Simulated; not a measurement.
**LiNd: what a guessed cell relaxes into**

The task: take a trial cell of LiNd to zero force and stress.

Method: DFT PBE, scalar-relativistic, plane waves, PAW; 4f electrons in the core of a trivalent norm-conserving potential.

## 1. Starting point

It takes space group Fd-3m (No. 227, cubic). Conventional cell: a = 6.962 Å, b = 6.962 Å, c = 6.962 Å, α = 90.00°, β = 90.00°, γ = 90.00°. Li (site symmetry -43m) has 4 Li at 3.01 Å and 4 Nd at 3.01 Å in its first shell of neighbours. Around Nd (site symmetry -43m) lie 4 Li at 3.01 Å and 4 Nd at 3.01 Å.

Structure file:

```xyz
4
Lattice="0.0000 3.4808 3.4808 3.4808 0.0000 3.4808 3.4808 3.4808 0.0000" Properties=species:S:1:pos:R:3 pbc="T T T"
Li    0.0000    0.0000    0.0000
Li    1.7404    1.7404    1.7404
Nd    3.4808    3.4808    3.4808
Nd    5.2213    5.2213    5.2213
```

The cell is invented: species swapped into a database cell of LiIn (Fd-3m, No. 227), with Nd on the In sites. Lengths come from tabulated atomic sizes and are only a guess.

## 2. A first look at the guess

input.yaml reads:

```yaml
crystal:
  lattice:
    - [0.0, 3.4808342, 3.4808342]
    - [3.4808342, 0.0, 3.4808342]
    - [3.4808342, 3.4808342, 0.0]
  atoms:
    - { symbol: Li, position: [0.0, 0.0, 0.0] }
    - { symbol: Li, position: [0.25, 0.25, 0.25] }
    - { symbol: Nd, position: [0.5, 0.5, 0.5] }
    - { symbol: Nd, position: [0.75, 0.75, 0.75] }
basis:
  ecutwfc: 660
kpoints:
  mp_grid: { grid: [4, 4, 4] }
hamiltonian:
  xc: pbe
  pseudopotentials:
    kind: paw
    paw: { Nd: "pseudopotentials/pbe/nc/lanthanide_3plus/Nd.nc.paw" }
scf:
  occupations: { method: gaussian, width: 0.1 }
  lower_state_search: "off"
output:
  forces: true
  stress: true
  eigenvalues: true
```

Run with:

```bash
$ dft run input.yaml --threads 1 --pin off --max-ram 2560MiB --backend cpu --events-out ev --progress --plain --runs-dir out
```

What it wrote, cut to the lines that bear on the results:

```text
[...]
SCF converged after 7 iterations
Free energy (F): -2487.861078 eV
[...]
E sigma→0 (E₀):  -2487.850572 eV
Entropy (-TS):   -0.021013 eV (-5.253 meV/atom)
Fermi energy:    10.007169 eV
[...]
--- Forces (eV/Å), atoms counted from 1 ---
  atom   1  Li     0.00000000     0.00000000     0.00000000
  atom   2  Li     0.00000000     0.00000000     0.00000000
  atom   3  Nd     0.00000000     0.00000000     0.00000000
  atom   4  Nd     0.00000000     0.00000000    -0.00000000
[...]
--- Stress (GPa, compression-positive) ---
        7.506422      -0.000000      -0.000000
        0.000000       7.506422       0.000000
       -0.000000       0.000000       7.506422
  P = ⅓ Tr σ = 7.5064 GPa (75.064 kbar)
--- Band table (eV; the first three rows and the last of 8) ---
  k-point 0: bands = ["-35.5263", "-35.5102", "-28.3443", "-27.6575", "-9.8743", "-9.8743", "-9.8743", "-8.6539", "-8.6539", "-8.6539", "6.1247", "9.1401", "9.1401", "9.8301", "9.8301", "9.8301", "11.5024", "11.5024"]
[...]
```

Wall time 1.8 s (1 thread of Arm Neoverse V1, shared host); peak memory 0.34 GiB.

Read-out: pressure 7.5 GPa, largest force 0.00 eV/Å, gap on this mesh none (metal). A cheap, loose relaxation comes first.

## 3. Coarse relaxation

input.yaml: that of step 2 with these lines changed.

```diff
@@ -26 +26,6 @@
   eigenvalues: true
+relax:
+  adjacent_minimum: "off"
+  f_tol: 0.04
+  max_steps: 70
+  cell: { stress_tol: 0.4 }
```

Run with:

```bash
$ dft run input.yaml --threads 1 --pin off --max-ram 2560MiB --backend cpu --events-out ev --progress --plain --runs-dir out
```

What it wrote:

```text
Warning: RAYON_NUM_THREADS=1 ignored (pool sized by the plan → 1); use --threads N
Nd: read from a norm-conserving record beside PAW files; such a site has no one-centre terms, and under a hybrid no exact exchange with its core (scaled_semilocal), whatever hamiltonian.pseudopotentials.frozen_core_exchange says
Engine: dft, aarch64-unknown-linux-gnu
Pseudopotentials: kind: paw
Pseudopotential: Li, paw, valence charge 3, recommended cutoff 420 eV (normal), Li.paw
Pseudopotential: Nd, nc, valence charge 11, recommended cutoff 653.07327 eV (normal), <dir>
Functional definition: PBE
  parameter kappa = 0.804
  parameter beta = 0.06672455060314922
  exchange = pbe_x(kappa = kappa, mu = beta*pi^2/3)
  correlation = pbe_c(beta = beta)
Crystal: 4 atoms, lattice volume = 84.349 Å³
Basis set: ecut = 660 eV, 3287 PW (Γ), exchange–correlation on 90×90×90 points (8 copies of the dense FFT grid, shifted against one another)
Bands: 18, of which v1, the nominal top of the filled ones, is band 14 counted from 1 (13 counted from 0)
Symmetry: 48 space group operations
Space group: Fd-3m (ITA 227), of the structure as read, at distance tolerance 4.4e-5 Å
k-points: 8 of 64
Non-local potential: Li, projectors of the file, l = 0: 3, l = 1: 2, l = 2: 1
Non-local potential: Nd, projectors of the file, l = 0: 2, l = 1: 2, l = 2: 2, l = 3: 1
PAW form: soft (Blöchl's): semilocal exchange-correlation on the pseudo side does not see the compensation charge
PAW one-centre angular grid: Li, 110 points (default); XC on 64 Gauss nodes
Initial density: superposition of atomic densities (chi_scale 0.1, normalization cell, long waves kept (reshape's long-wave potential 0.00 eV rms))
Initial wavefunctions: pseudopotential atomic-orbital guess
Functional: x = pbe(κ = 0.804, μ = 0.2195149727645171), c = pbe(β = 0.06672455060314922)
SCF iter   1: F=—  HF=-2488.042447 eV  |F-HF|=—  |Δ(HF+E_count)|=         —  Δρ=1.80e-2  dr2=3.57e-1  ethr=3.10e-3  ⟨swp⟩=5.8  Hψ=642  notcnv=0
preconditioner: auto → Kerker (q_TF=auto, 2.270 Å⁻¹)  [metal: Δε(μ)=0.085 eV  Ē_g=2.590 eV  σ=0.100 eV  W_gap=0.39  n_scr=14 (ndim 8)  ℏωp=11.4 eV  f_vac=0.000  D(μ)=2.99/eV (n_scr^D=14)]
SCF iter   2: F=—  HF=-2487.904467 eV  |F-HF|=—  |Δ(HF+E_count)|=   1.38e-1  Δρ=1.01e-2  dr2=1.10e-1  ethr=1.28e-3  ⟨swp⟩=2.0  Hψ=229  notcnv=0
SCF iter   3: F=—  HF=-2487.861182 eV  |F-HF|=—  |Δ(HF+E_count)|=   4.33e-2  Δρ=1.09e-3  dr2=6.02e-4  ethr=3.92e-4  ⟨swp⟩=2.4  Hψ=274  notcnv=0
SCF iter   4: F=—  HF=-2487.861042 eV  |F-HF|=—  |Δ(HF+E_count)|=   1.40e-4  Δρ=3.03e-4  dr2=1.01e-4  ethr=2.15e-6  ⟨swp⟩=2.1  Hψ=235  notcnv=0
SCF iter   5: F=—  HF=-2487.861036 eV  |F-HF|=—  |Δ(HF+E_count)|=   6.72e-6  Δρ=4.96e-5  dr2=2.27e-6  ethr=3.61e-7  ⟨swp⟩=2.1  Hψ=243  notcnv=0
SCF iter   6: F=—  HF=-2487.861078 eV  |F-HF|=—  |Δ(HF+E_count)|=   4.24e-5  Δρ=7.36e-6  dr2=5.16e-8  ethr=3.57e-10  ⟨swp⟩=4.5  Hψ=760  notcnv=0
SCF iter   7: F=-2487.861078 eV  HF=-2487.861078 eV  |F-HF|=8.55e-11  |Δ(HF+E_count)|=   8.45e-9  Δρ=1.26e-6  dr2=1.53e-9  ethr=1.84e-10  ⟨swp⟩=2.2  Hψ=532  notcnv=0
SCF 1 converged in 7 iterations: F = -2487.861078 eV  dr2 = 1.53e-9
relax step   1: F+E_penalty+E_count = -2487.86107816 eV  Δ(F+E_penalty+E_count) = +0.000e0 eV  max|allowed force component| = 1.915e-17 eV/Å  Δτ_max = 0.0000 Å  P = +7.506 GPa  Ω = 84.349 Å³  (7 SCF iters, dr2 threshold 1.00e-7 eV, accepted)
Crystal: 4 atoms, lattice volume = 97.296 Å³
Basis set: ecut = 660 eV, 3719 PW (Γ), exchange–correlation on 90×90×90 points (8 copies of the dense FFT grid, shifted against one another)
Initial density: handed on by an earlier stage of this run
Initial wavefunctions: those handed on with the density
iter 1 solved again at ethr=9.77e-5 eV; its pass at ethr=3.10e-3 eV (dr2=2.74e-2 eV) is discarded
SCF iter   1: F=—  HF=-2488.296728 eV  |F-HF|=—  |Δ(HF+E_count)|=         —  Δρ=5.73e-3  dr2=2.46e-2  ethr=9.77e-5  ⟨swp⟩=2.6  Hψ=1115  notcnv=0
preconditioner: auto → Kerker (q_TF=auto, 2.217 Å⁻¹)  [metal: Δε(μ)=0.075 eV  Ē_g=2.167 eV  σ=0.100 eV  W_gap=0.39  n_scr=14 (ndim 8)  ℏωp=10.6 eV  f_vac=0.000  D(μ)=4.54/eV (n_scr^D=50)]
SCF iter   2: F=—  HF=-2488.288956 eV  |F-HF|=—  |Δ(HF+E_count)|=   7.77e-3  Δρ=3.26e-3  dr2=8.96e-3  ethr=8.78e-5  ⟨swp⟩=1.0  Hψ=144  notcnv=0
SCF iter   3: F=—  HF=-2488.285492 eV  |F-HF|=—  |Δ(HF+E_count)|=   3.46e-3  Δρ=4.96e-4  dr2=4.07e-4  ethr=3.20e-5  ⟨swp⟩=2.0  Hψ=241  notcnv=0
SCF iter   4: F=—  HF=-2488.285432 eV  |F-HF|=—  |Δ(HF+E_count)|=   6.04e-5  Δρ=2.71e-4  dr2=7.36e-5  ethr=1.45e-6  ⟨swp⟩=2.1  Hψ=248  notcnv=0
SCF iter   5: F=—  HF=-2488.285445 eV  |F-HF|=—  |Δ(HF+E_count)|=   1.35e-5  Δρ=7.30e-5  dr2=6.81e-6  ethr=2.63e-7  ⟨swp⟩=2.2  Hψ=244  notcnv=0
SCF iter   6: F=-2488.285443 eV  HF=-2488.285443 eV  |F-HF|=1.65e-8  |Δ(HF+E_count)|=   2.51e-6  Δρ=6.07e-6  dr2=3.65e-8  ethr=1.43e-9  ⟨swp⟩=4.9  Hψ=853  notcnv=0
SCF 2 converged in 6 iterations: F = -2488.285443 eV  dr2 = 3.65e-8
relax step   2: F+E_penalty+E_count = -2488.28544292 eV  Δ(F+E_penalty+E_count) = -4.244e-1 eV  max|allowed force component| = 3.903e-17 eV/Å  Δτ_max = 0.0000 Å  P = +3.274 GPa  Ω = 97.296 Å³  energy of the carried Pulay correction = -3.330e-4 eV  (6 SCF iters, dr2 threshold 4.00e-7 eV, accepted)
Crystal: 4 atoms, lattice volume = 110.352 Å³
Basis set: ecut = 660 eV, 4279 PW (Γ), exchange–correlation on 90×90×90 points (8 copies of the dense FFT grid, shifted against one another)
iter 1 solved again at ethr=4.75e-5 eV; its pass at ethr=3.10e-3 eV (dr2=1.33e-2 eV) is discarded
SCF iter   1: F=—  HF=-2488.386827 eV  |F-HF|=—  |Δ(HF+E_count)|=         —  Δρ=3.25e-3  dr2=1.22e-2  ethr=4.75e-5  ⟨swp⟩=2.2  Hψ=1146  notcnv=0
preconditioner: auto → none  [insulator: Δε(μ)=0.155 eV  Ē_g=1.955 eV  σ=0.100 eV  W_gap=0.67  n_scr=14 (ndim 8)  ℏωp=10.0 eV  f_vac=0.000  D(μ)=3.47/eV (n_scr^D=26)  ε∞_Penn≈27.1]
SCF iter   2: F=—  HF=-2488.381678 eV  |F-HF|=—  |Δ(HF+E_count)|=   5.15e-3  Δρ=1.10e-3  dr2=1.73e-3  ethr=4.37e-5  ⟨swp⟩=2.0  Hψ=231  notcnv=0
SCF iter   3: F=—  HF=-2488.381071 eV  |F-HF|=—  |Δ(HF+E_count)|=   6.07e-4  Δρ=4.13e-4  dr2=1.86e-4  ethr=6.18e-6  ⟨swp⟩=2.0  Hψ=179  notcnv=0
SCF iter   4: F=—  HF=-2488.381042 eV  |F-HF|=—  |Δ(HF+E_count)|=   2.86e-5  Δρ=9.11e-5  dr2=4.16e-6  ethr=6.66e-7  ⟨swp⟩=2.0  Hψ=244  notcnv=0
SCF iter   5: F=-2488.381043 eV  HF=-2488.381043 eV  |F-HF|=2.52e-8  |Δ(HF+E_count)|=   3.00e-7  Δρ=9.02e-6  dr2=3.78e-8  ethr=1.43e-9  ⟨swp⟩=7.9  Hψ=813  notcnv=0
SCF 3 converged in 5 iterations: F = -2488.381043 eV  dr2 = 3.78e-8
relax step   3: F+E_penalty+E_count = -2488.38104271 eV  Δ(F+E_penalty+E_count) = -9.560e-2 eV  max|allowed force component| = 2.038e-17 eV/Å  Δτ_max = 0.0000 Å  P = -0.634 GPa  Ω = 110.352 Å³  energy of the carried Pulay correction = -6.244e-4 eV  (5 SCF iters, dr2 threshold 4.00e-7 eV, accepted)
Crystal: 4 atoms, lattice volume = 108.000 Å³
Basis set: ecut = 660 eV, 4111 PW (Γ), exchange–correlation on 90×90×90 points (8 copies of the dense FFT grid, shifted against one another)
iter 1 solved again at ethr=9.06e-7 eV; its pass at ethr=3.10e-3 eV (dr2=2.54e-4 eV) is discarded
SCF iter   1: F=—  HF=-2488.386368 eV  |F-HF|=—  |Δ(HF+E_count)|=         —  Δρ=4.96e-4  dr2=2.67e-4  ethr=9.06e-7  ⟨swp⟩=3.1  Hψ=1028  notcnv=0
preconditioner: auto → none  [insulator: Δε(μ)=0.142 eV  Ē_g=2.003 eV  σ=0.100 eV  W_gap=0.62  n_scr=14 (ndim 8)  ℏωp=10.1 eV  f_vac=0.000  D(μ)=3.47/eV (n_scr^D=26)  ε∞_Penn≈26.5]
SCF iter   2: F=—  HF=-2488.386250 eV  |F-HF|=—  |Δ(HF+E_count)|=   1.18e-4  Δρ=1.71e-4  dr2=3.81e-5  ethr=9.06e-7  ⟨swp⟩=2.0  Hψ=228  notcnv=0
SCF iter   3: F=—  HF=-2488.386236 eV  |F-HF|=—  |Δ(HF+E_count)|=   1.40e-5  Δρ=6.84e-5  dr2=3.72e-6  ethr=1.36e-7  ⟨swp⟩=2.0  Hψ=179  notcnv=0
SCF iter   4: F=-2488.386235 eV  HF=-2488.386235 eV  |F-HF|=4.67e-10  |Δ(HF+E_count)|=   1.72e-6  Δρ=1.29e-5  dr2=7.26e-8  ethr=1.43e-9  ⟨swp⟩=5.1  Hψ=851  notcnv=0
SCF 4 converged in 4 iterations: F = -2488.386235 eV  dr2 = 7.26e-8
relax step   4: F+E_penalty+E_count = -2488.38623467 eV  Δ(F+E_penalty+E_count) = -5.192e-3 eV  max|allowed force component| = 1.879e-17 eV/Å  Δτ_max = 0.0000 Å  P = -0.058 GPa  Ω = 108.000 Å³  energy of the carried Pulay correction = -5.748e-4 eV  (4 SCF iters, dr2 threshold 4.00e-7 eV, accepted)
Initial wavefunctions: pseudopotential atomic-orbital guess (no wavefunctions were taken with the density)
iter 1 solved again at ethr=9.58e-8 eV; its pass at ethr=3.10e-3 eV (dr2=2.68e-5 eV) is discarded
SCF iter   1: F=—  HF=-2488.390330 eV  |F-HF|=—  |Δ(HF+E_count)|=         —  Δρ=2.26e-4  dr2=4.51e-6  ethr=9.58e-8  ⟨swp⟩=4.0  Hψ=1114  notcnv=0
preconditioner: auto → none  [insulator: Δε(μ)=0.141 eV  Ē_g=2.001 eV  σ=0.100 eV  W_gap=0.62  n_scr=14 (ndim 8)  ℏωp=10.1 eV  f_vac=0.000  D(μ)=3.48/eV (n_scr^D=26)  ε∞_Penn≈26.5]
SCF iter   2: F=—  HF=-2488.390403 eV  |F-HF|=—  |Δ(HF+E_count)|=   7.33e-5  Δρ=1.14e-4  dr2=9.98e-7  ethr=1.61e-8  ⟨swp⟩=2.6  Hψ=264  notcnv=0
SCF iter   3: F=—  HF=-2488.390371 eV  |F-HF|=—  |Δ(HF+E_count)|=   3.18e-5  Δρ=7.99e-6  dr2=6.28e-9  ethr=3.56e-9  ⟨swp⟩=2.0  Hψ=257  notcnv=0
SCF iter   4: F=-2488.390371 eV  HF=-2488.390371 eV  |F-HF|=6.06e-10  |Δ(HF+E_count)|=   1.03e-7  Δρ=6.98e-7  dr2=1.02e-9  ethr=9.14e-12  ⟨swp⟩=5.6  Hψ=593  notcnv=0
SCF 5 converged in 4 iterations: F = -2488.390371 eV  dr2 = 1.02e-9
relax step   5: F+E_penalty+E_count = -2488.39037148 eV  Δ(F+E_penalty+E_count) = -4.137e-3 eV  max|allowed force component| = 2.024e-17 eV/Å  Δτ_max = 0.0000 Å  P = +0.041 GPa  Ω = 108.000 Å³  stress off target by 4.05e-2 GPa  SCF on the basis re-selected at this cell (its energy is not comparable with the rows above)  (4 SCF iters)
basis re-selected at this cell: Δ(F+E_penalty+E_count) = -4.137e-3 eV, ΔP = +0.098 GPa vs the last step (what re-selecting the basis moved, of the pressure what is left beyond the Pulay correction that the steps carried, after the strain that the cell walked since its last selection, with what the two solves' SCF thresholds leave and, on support functions, any second-order correction that the steps lacked; it is no measure of the basis error at this ecutwfc). This SCF's stress stands 4.05e-2 GPa from its target on what of the cell is left free (relax.cell.stress_tol is 4.00e-1 GPa) and its largest allowed force component is 2.02e-17 eV/Å (relax.f_tol is 4.00e-2 eV/Å): within both
SCF converged after 4 iterations
Free energy (F): -2488.390371 eV
Harris-Foulkes:  -2488.390371 eV  (|F-HF|=6.06e-10)
Internal energy: -2488.372965 eV  (E = F + TS)
E sigma→0 (E₀):  -2488.381668 eV
Entropy (-TS):   -0.017407 eV (-4.352 meV/atom)
Fermi energy:    7.413752 eV
--- Per-component energies (eV) ---
  E_band       = -374.169543
  E_kinetic    = 524.980604
  E_local      = -1291.085755  (includes V_loc(G=0)·N_el)
  E_nonlocal   = 38.052802
  E_hartree    = 382.168805
  E_xc         = -528.689616
  E_vxc        = -385.125349  (∫ρ·V_xc dr)
  E_paw        = -42.057651  (= ΣΔE_a)
  E_vpaw       = -25.328589  (= ΣTr[D̂ρ^β])
  E_aug_tail   = -0.000103  (compensation charges beyond the density's cutoff)
  E_ewald      = -1571.742052
  E_smearing   = -0.017407  (= −TS)
  E_closure    = -0.000000  (closes the sum)
  Σ components = -2488.390371   (vs F -2488.390371, Δ=0.00e0)
--- Forces (eV/Å), atoms counted from 1 ---
  atom   1  Li    -0.00000000    -0.00000000    -0.00000000
  atom   2  Li    -0.00000000    -0.00000000     0.00000000
  atom   3  Nd     0.00000000    -0.00000000    -0.00000000
  atom   4  Nd     0.00000000     0.00000000    -0.00000000
  max |Σ_I F_I| component: 3.01e-17 eV/Å
--- Stress (GPa, compression-positive) ---
        0.040532      -0.000000       0.000000
       -0.000000       0.040532      -0.000000
        0.000000      -0.000000       0.040532
  P = ⅓ Tr σ = 0.0405 GPa (0.405 kbar)
--- Band table (eV; the first three rows and the last of 8) ---
  k-point 0: bands = ["-38.4467", "-38.4410", "-31.1264", "-30.8352", "-12.4688", "-12.4688", "-12.4688", "-11.7838", "-11.7838", "-11.7838", "3.6213", "6.9109", "6.9109", "7.2782", "7.2782", "7.2782", "8.4590", "8.4590"]
  k-point 1: bands = ["-38.4461", "-38.4416", "-31.0966", "-30.8664", "-12.5123", "-12.5123", "-12.4715", "-11.7854", "-11.7361", "-11.7361", "4.2070", "6.4753", "6.4753", "7.1844", "7.5183", "7.8709", "7.8709", "8.6703"]
  k-point 2: bands = ["-38.4452", "-38.4424", "-31.0550", "-30.9094", "-12.5510", "-12.5510", "-12.4762", "-11.7846", "-11.6933", "-11.6933", "5.2039", "6.0067", "6.4610", "6.4610", "7.5174", "7.5174", "7.9238", "9.8705"]
  k-point 7: bands = ["-38.4438", "-38.4438", "-30.9826", "-30.9826", "-12.6376", "-12.6376", "-12.1314", "-12.1314", "-11.6044", "-11.6044", "5.7148", "5.7148", "6.8508", "6.8508", "7.5238", "7.5238", "8.5171", "8.5171"]
--- Relaxed structure (4 steps of the walk, 4 accepted, 1 SCFs on fresh bases) ---
  F+E_penalty+E_count = -2488.39037148 eV   max|allowed force component| = 2.024e-17 eV/Å   (the final SCF, on the basis selected at the relaxed cell)
  cell:  # Å, volume = 108.0003 Å³
    - [-1.49159054744217e-33, 3.7797663676794473, 3.7797663676794473]
    - [3.7797663676794473, -9.044285358389672e-34, 3.7797663676794473]
    - [3.7797663676794473, 3.7797663676794473, -7.655000327545484e-34]
  atoms:
    - { symbol: Li, position: [-2.7405418378712295e-34, 4.851421854948701e-34, 1.4768955750883336e-34] }
    - { symbol: Li, position: [0.25000000000000006, 0.25000000000000006, 0.25000000000000006] }
    - { symbol: Nd, position: [0.5000000000000001, 0.5000000000000001, 0.5000000000000001] }
    - { symbol: Nd, position: [0.7500000000000001, 0.7500000000000001, 0.7500000000000001] }
```

Wall time 9.2 s (1 thread of Arm Neoverse V1, shared host); peak memory 0.36 GiB.

Relaxation path:

| step | E - E(step 1) (eV/cell) | largest force component (eV/Å) | pressure (GPa) | volume (Å³) |
| --- | --- | --- | --- | --- |
| 1 | 0.0000 | 0.0000 | 7.51 | 84.35 |
| 2 | -0.4244 | 0.0000 | 3.27 | 97.30 |
| 3 | -0.5200 | 0.0000 | -0.63 | 110.35 |
| 4 | -0.5252 | 0.0000 | -0.06 | 108.00 |
| 5 | -0.5293 | 0.0000 | 0.04 | 108.00 |

Step 1 is the start. Step 5 repeats the geometry before it on a plane-wave basis chosen anew for that cell, so its energy need not be comparable with the rows above.

Lengths and angles in the start's conventional setting:

|  | before | after | change |
| --- | --- | --- | --- |
| a (Å) | 6.962 | 7.560 | +8.6 % |
| b (Å) | 6.962 | 7.560 | +8.6 % |
| c (Å) | 6.962 | 7.560 | +8.6 % |
| volume (Å³/atom) | 21.09 | 27.00 | +28.0 % |
| shortest distance (Å) | 3.014 | 3.273 | +8.6 % |
| space group (0.01 Å) | Fd-3m | Fd-3m | same |

Forces and stress were held to the start's 48 operations: a distortion of lower symmetry was not tested.

[end of part 1 of 2]
